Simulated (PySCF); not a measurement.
**CH6ClFOSi2: NMR shifts at several levels of theory**

Aim: compute the NMR shifts of CH6ClFOSi2 (`F[Si@H](CCl)O[SiH3]`) at several levels, and see how far they spread and what each costs.

Programs: PySCF 2.14.0, with density-fitted response routines of our own. Each step states its level of theory. These are calculated values for one molecule in the gas phase, unless marked as measured. Atoms count from 0, in the outputs and in this text.

## Step 1: Starting geometry

12 atoms, charge 0, multiplicity 1; geometry from: PBE0-D3(BJ)/def2-SVP.

Bonds of the start (Å): F0–Si1 1.62, Si1–C2 1.88, C2–Cl3 1.79, Si1–O4 1.63, O4–Si5 1.67, Si1–H6 1.48, C2–H7 1.10, C2–H8 1.10, Si5–H9 1.49, Si5–H10 1.49, Si5–H11 1.49.

## Step 2: NMR shieldings: PBE0/6-31G*

The job: settings as JSON, then the geometry in Å.

```
{"job": {"kind": "nmr", "xc": "PBE0", "basis": "6-31G*", "pop": true}, "charge": 0, "multiplicity": 1}
F      2.294617     1.442627    -0.769898
Si     1.771371     0.248521     0.192611
C      2.813608    -1.263832    -0.190966
Cl     2.146100    -2.632585     0.758524
O      0.206846    -0.061233    -0.161884
Si    -0.939600    -1.232606    -0.463158
H      1.919782     0.702193     1.593423
H      2.763212    -1.531542    -1.257098
H      3.871133    -1.141248     0.083327
H     -0.436088    -2.194267    -1.487234
H     -1.271687    -1.959622     0.794261
H     -2.153856    -0.545503    -0.984146
```

Method: GIAO PBE0/6-31G* NMR shielding, non-relativistic, gas phase.

Run with:

```sh
$ OMP_NUM_THREADS=1 python probes_run.py task.json out
```

The driver reads the jobs from task.json and runs them one after another.

What it wrote:

```text
coarse grid: 11856 points
cycle   1  E = -1255.3460023460  dE =  4.285e-01  |g| = 8.518e-01  |ddm| = 3.141e+00
cycle   2  E = -1255.1380025108  dE =  2.080e-01  |g| = 1.360e+00  |ddm| = 1.618e+00
cycle   3  E = -1255.4782397140  dE = -3.402e-01  |g| = 8.919e-02  |ddm| = 1.050e+00
cycle   4  E = -1255.4797067460  dE = -1.467e-03  |g| = 4.904e-02  |ddm| = 1.206e-01
cycle   5  E = -1255.4801166291  dE = -4.099e-04  |g| = 1.224e-02  |ddm| = 3.935e-02
cycle   6  E = -1255.4801477654  dE = -3.114e-05  |g| = 1.624e-03  |ddm| = 1.344e-02
cycle   7  E = -1255.4801483909  dE = -6.255e-07  |g| = 4.842e-04  |ddm| = 2.050e-03
final grid: 101856 points
cycle   8  E = -1255.4257740469  dE = -6.242e-06  |g| = 6.765e-03  |ddm| = 1.275e-02
cycle   9  E = -1255.4257623672  dE =  1.168e-05  |g| = 1.012e-02  |ddm| = 1.276e-02
cycle  10  E = -1255.4257843017  dE = -2.193e-05  |g| = 7.476e-04  |ddm| = 7.606e-03
cycle  11  E = -1255.4257844292  dE = -1.276e-07  |g| = 1.268e-04  |ddm| = 7.422e-04
cycle  12  E = -1255.4257844326  dE = -3.338e-09  |g| = 5.183e-05  |ddm| = 1.810e-04
cycle  13  E = -1255.4257844332  dE = -6.003e-10  |g| = 1.164e-05  |ddm| = 5.689e-05
converged SCF energy = -1255.4257844332

GIAO shielding tensors (ppm)
atom      isotropic    diamagn.    paramagn.     s11        s22        s33       span
  0 F      330.138     468.313    -138.175    266.157    340.678    383.580    117.423
  1 Si     431.826     878.467    -446.641    419.425    434.182    441.871     22.446
  2 C      166.284     252.966     -86.682    149.094    154.929    194.829     45.735
  3 Cl     968.018    1145.857    -177.839    867.113    944.915   1092.025    224.912
  4 O      295.345     395.237     -99.893    264.115    287.567    334.352     70.237
  5 Si     425.947     879.536    -453.589    390.855    401.220    485.765     94.909
  6 H       26.790      29.058      -2.268     23.519     24.010     32.842      9.324
  7 H       29.422      29.373       0.049     24.917     27.749     35.601     10.684
  8 H       29.544      27.339       2.205     23.529     28.288     36.814     13.285
  9 H       26.549      28.961      -2.412     22.882     25.827     30.937      8.055
 10 H       26.549      28.731      -2.183     23.146     25.361     31.139      7.994
 11 H       26.718      28.997      -2.279     23.174     24.885     32.094      8.921
```

Run time: 11 s. Hardware: 1 thread of Arm Neoverse V1, shared host; peak memory 0.62 GiB.

Shifts follow as δ = σ(reference) − σ, with reference shieldings (ppm) from runs at the same level and on the same kind of geometry: 1H TMS 31.96, 13C TMS 194.1, 29Si TMS 418.1, 19F CFCl3 198.9, 17O H2O 324.2, 35Cl HCl 930. The references are single molecules in the gas phase, so shifts against H2O, NH3, PH3, H3PO4 or CFCl3 are not on the usual liquid scales and can be off by tens of ppm. Atoms listed in one row are averaged.

```csv
atoms,environment,σ (ppm),δ (ppm)
C2,sp3 CH2 bonded to Cl and Si,166.3,27.9
"H9, H10, H11",hydrogen on a silicon bonded to O,26.60,5.36
H6,"hydrogen on a silicon bonded to C, F, O",26.79,5.17
H7,hydrogen on an sp3 CH2 bonded to Cl and Si,29.42,2.54
H8,hydrogen on an sp3 CH2 bonded to Cl and Si,29.54,2.42
F0,fluorine bonded to Si,330.1,-131.2
Si5,"silicon bonded to O, 3 H",425.9,-7.9
Si1,"silicon bonded to C, F, O, H",431.8,-13.7
Cl3,chlorine bonded to C,968,-38
O4,oxygen bonded to 2 Si,295.3,28.8
```

Charges from the same density, by scheme (e):

```csv
atoms,Mulliken,IAO,Hirshfeld,ESP fit
F0,-0.40,-0.52,-0.20,-0.28
Si1,1.05,1.40,0.46,0.78
C2,-0.69,-0.58,-0.11,-0.60
Cl3,-0.06,-0.08,-0.06,-0.09
O4,-0.67,-0.86,-0.31,-0.43
Si5,0.60,0.83,0.37,0.47
```

Mayer bond orders: F0–Si1 0.99, Si1–C2 0.87, C2–Cl3 0.96, Si1–O4 1.01, O4–Si5 0.89.

## Step 3: Shielding tensors: PBE0/6-311+G(2d,p)

Settings changed since step 2:

```diff
@@ -1,2 +1,2 @@
-{"job": {"kind": "nmr", "xc": "PBE0", "basis": "6-31G*", "pop": true}, "charge": 0, "multiplicity": 1}
+{"job": {"kind": "nmr", "xc": "PBE0", "basis": "6-311+G(2d,p)", "pop": true}, "charge": 0, "multiplicity": 1}
 F      2.294617     1.442627    -0.769898
```

Level: GIAO PBE0/6-311+G(2d,p) NMR shielding, non-relativistic, gas phase.

What it wrote:

```text
coarse grid: 11856 points
cycle   1  E = -1255.4407227015  dE =  3.799e-01  |g| = 9.065e-01  |ddm| = 2.916e+00
cycle   2  E = -1255.1878816897  dE =  2.528e-01  |g| = 1.495e+00  |ddm| = 1.422e+00
cycle   3  E = -1255.5732672755  dE = -3.854e-01  |g| = 1.116e-01  |ddm| = 1.002e+00
cycle   4  E = -1255.5752410359  dE = -1.974e-03  |g| = 6.122e-02  |ddm| = 1.366e-01
cycle   5  E = -1255.5758196548  dE = -5.786e-04  |g| = 1.742e-02  |ddm| = 4.094e-02
cycle   6  E = -1255.5758655363  dE = -4.588e-05  |g| = 2.584e-03  |ddm| = 1.252e-02
cycle   7  E = -1255.5758667554  dE = -1.219e-06  |g| = 7.973e-04  |ddm| = 2.709e-03
final grid: 101856 points
cycle   8  E = -1255.5986867638  dE = -3.266e-05  |g| = 8.551e-03  |ddm| = 2.790e-02
cycle   9  E = -1255.5986676573  dE =  1.911e-05  |g| = 1.312e-02  |ddm| = 1.383e-02
cycle  10  E = -1255.5986999777  dE = -3.232e-05  |g| = 1.157e-03  |ddm| = 8.657e-03
cycle  11  E = -1255.5987002234  dE = -2.457e-07  |g| = 2.217e-04  |ddm| = 9.392e-04
cycle  12  E = -1255.5987002333  dE = -9.898e-09  |g| = 1.035e-04  |ddm| = 2.721e-04
cycle  13  E = -1255.5987002358  dE = -2.487e-09  |g| = 1.637e-05  |ddm| = 1.054e-04
cycle  14  E = -1255.5987002358  dE = -5.457e-11  |g| = 4.137e-06  |ddm| = 1.881e-05
converged SCF energy = -1255.5987002358

GIAO shielding tensors (ppm)
atom      isotropic    diamagn.    paramagn.     s11        s22        s33       span
  0 F      326.455     467.184    -140.728    267.738    340.437    371.191    103.453
  1 Si     373.908     874.040    -500.132    356.033    382.407    383.285     27.252
  2 C      154.943     244.971     -90.028    137.588    141.079    186.163     48.575
  3 Cl     946.226    1145.145    -198.919    837.150    921.647   1079.883    242.733
  4 O      285.913     410.212    -124.299    256.300    276.709    324.730     68.430
  5 Si     381.798     876.173    -494.376    340.766    353.271    451.356    110.591
  6 H       26.370      28.451      -2.081     23.365     23.795     31.950      8.586
  7 H       28.547      29.457      -0.910     24.134     26.970     34.538     10.403
  8 H       28.672      27.749       0.923     22.821     27.621     35.574     12.753
  9 H       26.070      28.546      -2.476     22.617     25.303     30.291      7.674
 10 H       26.069      28.561      -2.492     22.881     24.939     30.386      7.505
 11 H       26.218      28.538      -2.320     22.899     24.366     31.388      8.488
```

It took 27 s on 1 thread of Arm Neoverse V1, shared host; peak memory 1 GiB.

This run: δ C2 31.5, F0 -151.7, Si1 -29.5, Si5 -37.4, H9 5.39, H6 5.14 ppm (means over like atoms).

## Step 4: Nuclear shieldings: PBE0/def2-SVP

Settings changed since step 3:

```diff
@@ -1,2 +1,2 @@
-{"job": {"kind": "nmr", "xc": "PBE0", "basis": "6-311+G(2d,p)", "pop": true}, "charge": 0, "multiplicity": 1}
+{"job": {"kind": "nmr", "xc": "PBE0", "basis": "def2-SVP", "pop": true}, "charge": 0, "multiplicity": 1}
 F      2.294617     1.442627    -0.769898
```

Method: GIAO PBE0/def2-SVP NMR shielding, non-relativistic, gas phase.

What it wrote:

```text
coarse grid: 11856 points
cycle   1  E = -1254.7123490133  dE =  3.825e-01  |g| = 8.450e-01  |ddm| = 3.357e+00
cycle   2  E = -1254.5062973660  dE =  2.061e-01  |g| = 1.350e+00  |ddm| = 1.727e+00
cycle   3  E = -1254.8421293619  dE = -3.358e-01  |g| = 9.051e-02  |ddm| = 1.124e+00
cycle   4  E = -1254.8436049175  dE = -1.476e-03  |g| = 4.945e-02  |ddm| = 1.314e-01
cycle   5  E = -1254.8440204169  dE = -4.155e-04  |g| = 1.228e-02  |ddm| = 4.311e-02
cycle   6  E = -1254.8440503266  dE = -2.991e-05  |g| = 1.443e-03  |ddm| = 1.382e-02
cycle   7  E = -1254.8440507794  dE = -4.528e-07  |g| = 5.604e-04  |ddm| = 1.950e-03
final grid: 101856 points
cycle   8  E = -1254.9937326457  dE = -7.409e-06  |g| = 7.207e-03  |ddm| = 1.467e-02
cycle   9  E = -1254.9937182273  dE =  1.442e-05  |g| = 1.107e-02  |ddm| = 1.385e-02
cycle  10  E = -1254.9937437198  dE = -2.549e-05  |g| = 7.241e-04  |ddm| = 8.433e-03
cycle  11  E = -1254.9937438366  dE = -1.169e-07  |g| = 1.383e-04  |ddm| = 8.112e-04
cycle  12  E = -1254.9937438409  dE = -4.241e-09  |g| = 4.348e-05  |ddm| = 1.762e-04
cycle  13  E = -1254.9937438413  dE = -4.356e-10  |g| = 9.867e-06  |ddm| = 5.254e-05
converged SCF energy = -1254.9937438413

GIAO shielding tensors (ppm)
atom      isotropic    diamagn.    paramagn.     s11        s22        s33       span
  0 F      332.358     466.151    -133.793    272.604    346.592    377.876    105.272
  1 Si     443.762     880.557    -436.795    428.343    449.905    453.037     24.694
  2 C      165.302     252.347     -87.045    147.374    152.071    196.459     49.085
  3 Cl     988.118    1146.282    -158.165    891.737    974.814   1097.802    206.065
  4 O      300.487     392.672     -92.185    267.000    292.895    341.566     74.567
  5 Si     448.881     879.344    -430.462    414.324    422.614    509.706     95.382
  6 H       26.635      29.599      -2.964     23.514     23.783     32.610      9.096
  7 H       28.732      29.861      -1.129     24.151     26.957     35.088     10.936
  8 H       28.907      27.298       1.609     22.974     27.540     36.205     13.231
  9 H       26.302      29.382      -3.081     22.758     25.527     30.620      7.862
 10 H       26.317      29.232      -2.915     23.004     25.171     30.775      7.772
 11 H       26.397      29.254      -2.857     22.906     24.536     31.749      8.843
```

Run time: 11 s. Hardware: 1 thread of Arm Neoverse V1, shared host; peak memory 0.7 GiB.

In short: δ C2 28.4, F0 -117.7, Si1 -36.6, Si5 -41.7, H9 5.00, H6 4.71 ppm (means over like atoms).

## Step 5: Nuclear shieldings: PBE0/def2-TZVP

Settings changed since step 4:

```diff
@@ -1,2 +1,2 @@
-{"job": {"kind": "nmr", "xc": "PBE0", "basis": "def2-SVP", "pop": true}, "charge": 0, "multiplicity": 1}
+{"job": {"kind": "nmr", "xc": "PBE0", "basis": "def2-TZVP", "pop": true}, "charge": 0, "multiplicity": 1}
 F      2.294617     1.442627    -0.769898
```

Level: GIAO PBE0/def2-TZVP NMR shielding, non-relativistic, gas phase.

What it wrote:

```text
coarse grid: 11856 points
cycle   1  E = -1255.4968081080  dE =  3.918e-01  |g| = 8.989e-01  |ddm| = 2.663e+00
cycle   2  E = -1255.2516611380  dE =  2.451e-01  |g| = 1.483e+00  |ddm| = 1.172e+00
cycle   3  E = -1255.6291183929  dE = -3.775e-01  |g| = 1.036e-01  |ddm| = 8.018e-01
cycle   4  E = -1255.6308276396  dE = -1.709e-03  |g| = 5.995e-02  |ddm| = 1.008e-01
cycle   5  E = -1255.6313815349  dE = -5.539e-04  |g| = 1.569e-02  |ddm| = 3.274e-02
cycle   6  E = -1255.6314202763  dE = -3.874e-05  |g| = 2.644e-03  |ddm| = 1.062e-02
cycle   7  E = -1255.6314214027  dE = -1.126e-06  |g| = 7.397e-04  |ddm| = 2.050e-03
final grid: 101856 points
cycle   8  E = -1255.6325270576  dE = -3.190e-05  |g| = 8.021e-03  |ddm| = 2.292e-02
cycle   9  E = -1255.6325117525  dE =  1.531e-05  |g| = 1.191e-02  |ddm| = 1.034e-02
cycle  10  E = -1255.6325386911  dE = -2.694e-05  |g| = 1.235e-03  |ddm| = 6.320e-03
cycle  11  E = -1255.6325389414  dE = -2.503e-07  |g| = 2.169e-04  |ddm| = 8.378e-04
cycle  12  E = -1255.6325389507  dE = -9.307e-09  |g| = 9.396e-05  |ddm| = 1.824e-04
cycle  13  E = -1255.6325389526  dE = -1.909e-09  |g| = 1.923e-05  |ddm| = 7.569e-05
cycle  14  E = -1255.6325389527  dE = -8.913e-11  |g| = 3.910e-06  |ddm| = 1.687e-05
converged SCF energy = -1255.6325389527

GIAO shielding tensors (ppm)
atom      isotropic    diamagn.    paramagn.     s11        s22        s33       span
  0 F      319.756     466.688    -146.932    257.682    327.595    373.990    116.308
  1 Si     365.183     875.835    -510.653    347.426    372.943    375.178     27.752
  2 C      155.896     242.946     -87.050    139.324    141.739    186.625     47.300
  3 Cl     941.775    1144.903    -203.128    825.523    918.220   1081.581    256.058
  4 O      281.828     380.711     -98.883    252.696    274.517    318.270     65.573
  5 Si     371.692     879.063    -507.371    330.553    342.356    442.167    111.613
  6 H       26.344      29.755      -3.411     23.357     23.883     31.793      8.435
  7 H       28.629      28.069       0.560     24.191     27.027     34.669     10.479
  8 H       28.724      26.061       2.663     22.874     27.643     35.654     12.780
  9 H       26.070      29.530      -3.460     22.663     25.222     30.325      7.662
 10 H       26.061      29.529      -3.467     22.921     24.888     30.374      7.453
 11 H       26.191      29.525      -3.334     22.965     24.288     31.320      8.355
```

Wall time 32 s (1 thread of Arm Neoverse V1, shared host); peak memory 1 GiB.

This run: δ C2 30.8, F0 -140.9, Si1 -33.6, Si5 -40.1, H9 5.37, H6 5.14 ppm (means over like atoms).

## Step 6: NMR shieldings: PBE0/cc-pVDZ

Settings changed since step 5:

```diff
@@ -1,2 +1,2 @@
-{"job": {"kind": "nmr", "xc": "PBE0", "basis": "def2-TZVP", "pop": true}, "charge": 0, "multiplicity": 1}
+{"job": {"kind": "nmr", "xc": "PBE0", "basis": "cc-pVDZ", "pop": true}, "charge": 0, "multiplicity": 1}
 F      2.294617     1.442627    -0.769898
```

Method: GIAO PBE0/cc-pVDZ NMR shielding, non-relativistic, gas phase.

What it wrote:

```text
coarse grid: 11856 points
cycle   1  E = -1255.3292106851  dE =  4.864e-01  |g| = 8.547e-01  |ddm| = 5.925e+00
cycle   2  E = -1255.1086552752  dE =  2.206e-01  |g| = 1.385e+00  |ddm| = 2.886e+00
cycle   3  E = -1255.4618235667  dE = -3.532e-01  |g| = 9.573e-02  |ddm| = 1.678e+00
cycle   4  E = -1255.4635280252  dE = -1.704e-03  |g| = 5.146e-02  |ddm| = 2.299e-01
cycle   5  E = -1255.4639773620  dE = -4.493e-04  |g| = 1.304e-02  |ddm| = 7.478e-02
cycle   6  E = -1255.4640115127  dE = -3.415e-05  |g| = 1.742e-03  |ddm| = 2.535e-02
cycle   7  E = -1255.4640122335  dE = -7.208e-07  |g| = 5.582e-04  |ddm| = 3.824e-03
final grid: 101856 points
cycle   8  E = -1255.4826314860  dE = -5.339e-06  |g| = 6.841e-03  |ddm| = 3.193e-02
cycle   9  E = -1255.4826186572  dE =  1.283e-05  |g| = 1.038e-02  |ddm| = 2.390e-02
cycle  10  E = -1255.4826419022  dE = -2.325e-05  |g| = 7.872e-04  |ddm| = 1.388e-02
cycle  11  E = -1255.4826420395  dE = -1.373e-07  |g| = 1.505e-04  |ddm| = 1.476e-03
cycle  12  E = -1255.4826420447  dE = -5.143e-09  |g| = 4.584e-05  |ddm| = 2.823e-04
cycle  13  E = -1255.4826420451  dE = -4.752e-10  |g| = 1.201e-05  |ddm| = 9.223e-05
converged SCF energy = -1255.4826420451

GIAO shielding tensors (ppm)
atom      isotropic    diamagn.    paramagn.     s11        s22        s33       span
  0 F      335.553     465.752    -130.199    277.283    353.806    375.571     98.288
  1 Si     444.162     882.615    -438.454    431.661    449.984    450.841     19.180
  2 C      165.680     247.656     -81.975    146.736    152.453    197.852     51.116
  3 Cl     973.765    1146.624    -172.860    874.181    954.396   1092.718    218.537
  4 O      304.028     386.403     -82.376    268.201    295.658    348.224     80.023
  5 Si     450.114     880.873    -430.759    414.378    425.378    510.588     96.210
  6 H       26.534      29.729      -3.194     23.288     23.612     32.704      9.417
  7 H       28.561      29.209      -0.648     24.106     26.856     34.721     10.615
  8 H       28.724      26.925       1.799     22.954     27.389     35.829     12.875
  9 H       26.222      29.438      -3.216     22.510     25.475     30.679      8.169
 10 H       26.229      29.244      -3.015     22.798     25.065     30.824      8.026
 11 H       26.276      29.267      -2.991     22.584     24.373     31.871      9.287
```

It took 12 s on 1 thread of Arm Neoverse V1, shared host; peak memory 0.71 GiB.

In short: δ C2 31.1, F0 -134.6, Si1 -25.6, Si5 -31.5, H9 5.05, H6 4.76 ppm (means over like atoms).

## Step 7: Shielding tensors: PBE0/cc-pVTZ

Settings changed since step 6:

```diff
@@ -1,2 +1,2 @@
-{"job": {"kind": "nmr", "xc": "PBE0", "basis": "cc-pVDZ", "pop": true}, "charge": 0, "multiplicity": 1}
+{"job": {"kind": "nmr", "xc": "PBE0", "basis": "cc-pVTZ", "pop": true}, "charge": 0, "multiplicity": 1}
 F      2.294617     1.442627    -0.769898
```

Method: GIAO PBE0/cc-pVTZ NMR shielding, non-relativistic, gas phase.

What it wrote:

```text
coarse grid: 11856 points
cycle   1  E = -1255.4776287011  dE =  4.088e-01  |g| = 9.022e-01  |ddm| = 6.132e+00
cycle   2  E = -1255.2349342251  dE =  2.427e-01  |g| = 1.485e+00  |ddm| = 2.361e+00
cycle   3  E = -1255.6107138921  dE = -3.758e-01  |g| = 1.051e-01  |ddm| = 1.467e+00
cycle   4  E = -1255.6125056597  dE = -1.792e-03  |g| = 6.047e-02  |ddm| = 1.964e-01
cycle   5  E = -1255.6130616921  dE = -5.560e-04  |g| = 1.534e-02  |ddm| = 7.165e-02
cycle   6  E = -1255.6130994412  dE = -3.775e-05  |g| = 2.483e-03  |ddm| = 2.083e-02
cycle   7  E = -1255.6131005762  dE = -1.135e-06  |g| = 7.678e-04  |ddm| = 3.951e-03
final grid: 101856 points
cycle   8  E = -1255.6261654627  dE = -3.551e-05  |g| = 8.355e-03  |ddm| = 6.578e-02
cycle   9  E = -1255.6261472671  dE =  1.820e-05  |g| = 1.288e-02  |ddm| = 2.520e-02
cycle  10  E = -1255.6261785907  dE = -3.132e-05  |g| = 1.058e-03  |ddm| = 1.476e-02
cycle  11  E = -1255.6261788017  dE = -2.110e-07  |g| = 1.847e-04  |ddm| = 1.545e-03
cycle  12  E = -1255.6261788081  dE = -6.386e-09  |g| = 9.968e-05  |ddm| = 3.487e-04
cycle  13  E = -1255.6261788104  dE = -2.312e-09  |g| = 1.777e-05  |ddm| = 1.362e-04
cycle  14  E = -1255.6261788105  dE = -6.321e-11  |g| = 4.312e-06  |ddm| = 2.568e-05
converged SCF energy = -1255.6261788105

GIAO shielding tensors (ppm)
atom      isotropic    diamagn.    paramagn.     s11        s22        s33       span
  0 F      325.161     464.088    -138.927    262.909    335.989    376.584    113.675
  1 Si     383.410     886.415    -503.005    369.545    388.403    392.283     22.738
  2 C      156.062     242.550     -86.488    138.581    142.121    187.483     48.902
  3 Cl     960.839    1145.372    -184.533    850.772    943.075   1088.669    237.897
  4 O      291.228     376.350     -85.123    260.861    280.990    331.833     70.971
  5 Si     392.287     885.109    -492.822    350.419    361.948    464.495    114.077
  6 H       26.333      29.855      -3.522     23.297     23.732     31.971      8.675
  7 H       28.395      28.655      -0.261     23.949     26.747     34.487     10.539
  8 H       28.504      26.289       2.215     22.586     27.370     35.554     12.968
  9 H       26.086      29.507      -3.421     22.584     25.257     30.416      7.832
 10 H       26.073      29.513      -3.441     22.862     24.891     30.465      7.603
 11 H       26.216      29.599      -3.383     22.871     24.324     31.454      8.584
```

Wall time 39 s (1 thread of Arm Neoverse V1, shared host); peak memory 1.1 GiB.

Key values: δ C2 31.2, F0 -142.6, Si1 -23.4, Si5 -32.3, H9 5.17, H6 4.96 ppm (means over like atoms).

(Continued in part 2 of 2.)
